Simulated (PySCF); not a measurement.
# C7H10 (3-ethylidene-1,4-pentadiene): levels of theory compared

Wanted: a comparison of 6 runs (B2PLYP/6-31G*, B3LYP/6-31G*, BLYP/6-31G*, M06-2X/6-31G*, SVWN5/6-31G*, r2SCAN/6-31G*) of C7H10 (3-ethylidene-1,4-pentadiene). Input form: a Python script.

The results are computed with PySCF 2.14.0.

3 further runs of the same task are left out: 3 set aside as unsound or not needed.

## 1. The molecule

C7H10: 17 atoms, total charge 0, spin state singlet. As SMILES, `C=CC(C=C)=CC`. One bond was lengthened or shortened from a relaxed shape.

Bond lengths: C1–C2 1.325 Å, C2–C3 1.468 Å, C3–C4 1.459 Å, C4–C5 1.328 Å, C3–C6 1.343 Å, C6–C7 1.494 Å, C1–H8 1.077 Å, C1–H9 1.077 Å, C2–H10 1.246 Å, C4–H11 1.084 Å, C5–H12 1.077 Å, C5–H13 1.077 Å, C6–H14 1.082 Å, C7–H15 1.090 Å, C7–H16 1.087 Å, C7–H17 1.091 Å. Some angles: C1–C2–C3 124.8°, C2–C3–C4 119.9°, C2–C3–C6 120.5°, C4–C3–C6 119.6°, C3–C4–C5 126.0°, C3–C6–C7 124.8°, C1–C2–H10 119.7°, C3–C2–H10 115.5°, C2–C1–H8 121.8°, C2–C1–H9 121.7°.

## 2. The energy at B2PLYP/6-31G(d) (spherical functions) (run 1)

job.py reads:

```python
from pyscf import gto, dft, mp

system = gto.M(
    atom=[
    ('C', (2.161539, -0.123175, -0.189997)),
    ('C', (0.975419, 0.426135, 0.023983)),
    ('C', (-0.309241, -0.263995, -0.140607)),
    ('C', (-0.534451, -1.115025, -1.304347)),
    ('C', (0.183959, -1.114895, -2.420857)),
    ('C', (-1.286971, -0.110115, 0.767293)),
    ('C', (-1.182891, 0.732045, 1.996503)),
    ('H', (2.264299, -1.147725, -0.507007)),
    ('H', (3.076169, 0.425195, -0.036847)),
    ('H', (0.904510, 1.600820, 0.433680)),
    ('H', (-1.399361, -1.763795, -1.230387)),
    ('H', (-0.060421, -1.762215, -3.245957)),
    ('H', (1.031649, -0.464925, -2.556427)),
    ('H', (-2.224031, -0.630005, 0.619243)),
    ('H', (-0.331951, 0.425235, 2.604643)),
    ('H', (-2.085131, 0.653735, 2.597043)),
    ('H', (-1.035101, 1.781275, 1.735053)),
],
    basis='6-31g*',
    max_memory=1860,
    verbose=4,
)

mf = dft.RKS(system, xc='0.53*HF + 0.47*B88, 0.73*LYP')
mf.grids.level = 5
mf.conv_tol = 1e-10
mf.kernel()
if not mf.converged:
    mf = mf.newton().run(mf.mo_coeff, mf.mo_occ)

pt = mp.MP2(mf, frozen=7).run()
e_tot = mf.e_tot + 0.27 * pt.e_corr
print('PT2 part  %.8f' % (0.27 * pt.e_corr))
print(f'total energy: {e_tot:.8f} hartree')
```

The run is started by

```bash
$ OMP_NUM_THREADS=1 python job.py
```

What it wrote:

```text
PySCF version 2.14.0

[... 89 lines left out ...]
converged SCF energy = -272.045549264902
[... 1 line left out ...]
******** <class 'pyscf.mp.mp2.RMP2'> ********
nocc = 19, nmo = 111
frozen orbitals 7
E(RMP2) = -273.138690811292  E_corr = -1.09314154638936
E(SCS-RMP2) = -273.123757248649  E_corr = -1.07820798374661
E_corr(same-spin) = -0.269494467600716
E_corr(oppo-spin) = -0.823647078788645
PT2 part  -0.29514822
total energy: -272.34069748 hartree
```

Wall time 53 s (1 thread of Arm Neoverse V2, shared host); peak memory 0.67 GiB.

## 3. A single-point energy at B3LYP/6-31G(d) (spherical functions) (run 2)

job.py reads:

```python
from pyscf import gto, dft

mol = gto.Mole()
mol.atom = '''
C      4.084717    -0.232767    -0.359042
C      1.843275     0.805278     0.045321
C     -0.584381    -0.498878    -0.265709
C     -1.009966    -2.107092    -2.464859
C      0.347632    -2.106846    -4.574757
C     -2.432023    -0.208087     1.449974
C     -2.235340     1.383365     3.772844
H      4.278905    -2.168886    -0.958104
H      5.813117     0.803502    -0.069631
H      1.709276     3.025111     0.819536
H     -2.644409    -3.333089    -2.325094
H     -0.114179    -3.330104    -6.133970
H      1.949534    -0.878581    -4.830947
H     -4.202809    -1.190537     1.170200
H     -0.627296     0.803578     4.922062
H     -3.940327     1.235380     4.907700
H     -1.956057     3.366122     3.278775
'''
mol.unit = 'bohr'
mol.verbose = 3
mol.max_memory = 1860
mol.basis = '6-31g*'
mol.charge = 0
mol.build()

ks = dft.RKS(mol)
ks.xc = 'b3lyp'
ks.grids.level = 5
ks.conv_tol = 1e-10
ks.kernel()
if not ks.converged:
    ks = ks.newton().run(ks.mo_coeff, ks.mo_occ)

energy = ks.e_tot
print('E = %.10f Eh' % energy)
```

The run is started by

```bash
$ OMP_NUM_THREADS=1 python job.py
```

What it wrote:

```text
converged SCF energy = -272.683835046562
E = -272.6838350466 Eh
```

Wall time 57 s (1 thread of Arm Neoverse V2, shared host); peak memory 0.67 GiB.

Runs 3 to 5 aren't shown in full; the table further down has their settings and results.

## 4. A single-point energy at r2SCAN/6-31G(d) (spherical functions) (run 6)

job.py reads:

```python
from pyscf import gto, dft

mol = gto.M(
    atom=[
    ('C', (2.161539, -0.123175, -0.189997)),
    ('C', (0.975419, 0.426135, 0.023983)),
    ('C', (-0.309241, -0.263995, -0.140607)),
    ('C', (-0.534451, -1.115025, -1.304347)),
    ('C', (0.183959, -1.114895, -2.420857)),
    ('C', (-1.286971, -0.110115, 0.767293)),
    ('C', (-1.182891, 0.732045, 1.996503)),
    ('H', (2.264299, -1.147725, -0.507007)),
    ('H', (3.076169, 0.425195, -0.036847)),
    ('H', (0.904510, 1.600820, 0.433680)),
    ('H', (-1.399361, -1.763795, -1.230387)),
    ('H', (-0.060421, -1.762215, -3.245957)),
    ('H', (1.031649, -0.464925, -2.556427)),
    ('H', (-2.224031, -0.630005, 0.619243)),
    ('H', (-0.331951, 0.425235, 2.604643)),
    ('H', (-2.085131, 0.653735, 2.597043)),
    ('H', (-1.035101, 1.781275, 1.735053)),
],
    max_memory=1860,
    spin=0,
    basis='6-31g*',
    charge=0,
    verbose=4,
)

myscf = dft.RKS(mol)
myscf.xc = 'r2scan'
myscf.grids.level = 5
myscf.conv_tol = 1e-10
myscf.kernel()
if not myscf.converged:
    myscf = myscf.newton().run(myscf.mo_coeff, myscf.mo_occ)

energy = myscf.e_tot
print(f'total energy: {energy:.8f} hartree')
```

The run is started by

```bash
$ OMP_NUM_THREADS=1 python job.py
```

What it wrote:

```text
PySCF version 2.14.0

[... 92 lines left out ...]
converged SCF energy = -272.499794412473
total energy: -272.49979441 hartree
```

Run time: 2 min. Hardware: 1 thread of Arm Neoverse V2, shared host; peak memory 0.73 GiB.

## 5. All runs side by side

```
run                                level  frozen core orbitals  energy (Eh)  dipole moment (D)  HOMO energy (eV)  LUMO energy (eV)  wall time
  1  B2PLYP/6-31G* (spherical functions)                     7  -272.340697               0.42             -6.65              1.03       53 s
  2   B3LYP/6-31G* (spherical functions)                     –  -272.683835               0.47             -5.70             -0.58       57 s
  3    BLYP/6-31G* (spherical functions)                     –  -272.526499               0.49             -4.73             -1.13       58 s
  4  M06-2X/6-31G* (spherical functions)                     –  -272.542958               0.45             -7.07              0.40    1.9 min
  5   SVWN5/6-31G* (spherical functions)                     –  -270.100417               0.58             -5.09             -1.51       38 s
  6  r2SCAN/6-31G* (spherical functions)                     –  -272.499794               0.50             -5.16             -1.26      2 min
```

## 6. Outcome

| quantity | value |
| --- | --- |
| run 6: total energy | -272.49979 Eh |
| run 6: dipole moment | 0.50 D |
| run 6: HOMO energy | -5.16 eV |
| run 6: LUMO energy | -1.26 eV |
| run 6: HOMO–LUMO gap | 3.90 eV |

What this shows: The dipole moment (its size) runs from 0.42 D (B2PLYP/6-31G*) to 0.58 D (SVWN5/6-31G*). A double hybrid's value is that of its SCF part. The HOMO–LUMO gap runs from 3.58 eV (SVWN5/6-31G*) to 7.68 eV (B2PLYP/6-31G*). Totals of different functionals can't be ranked against each other. All runs together took 7.3 min, the longest 2 min.
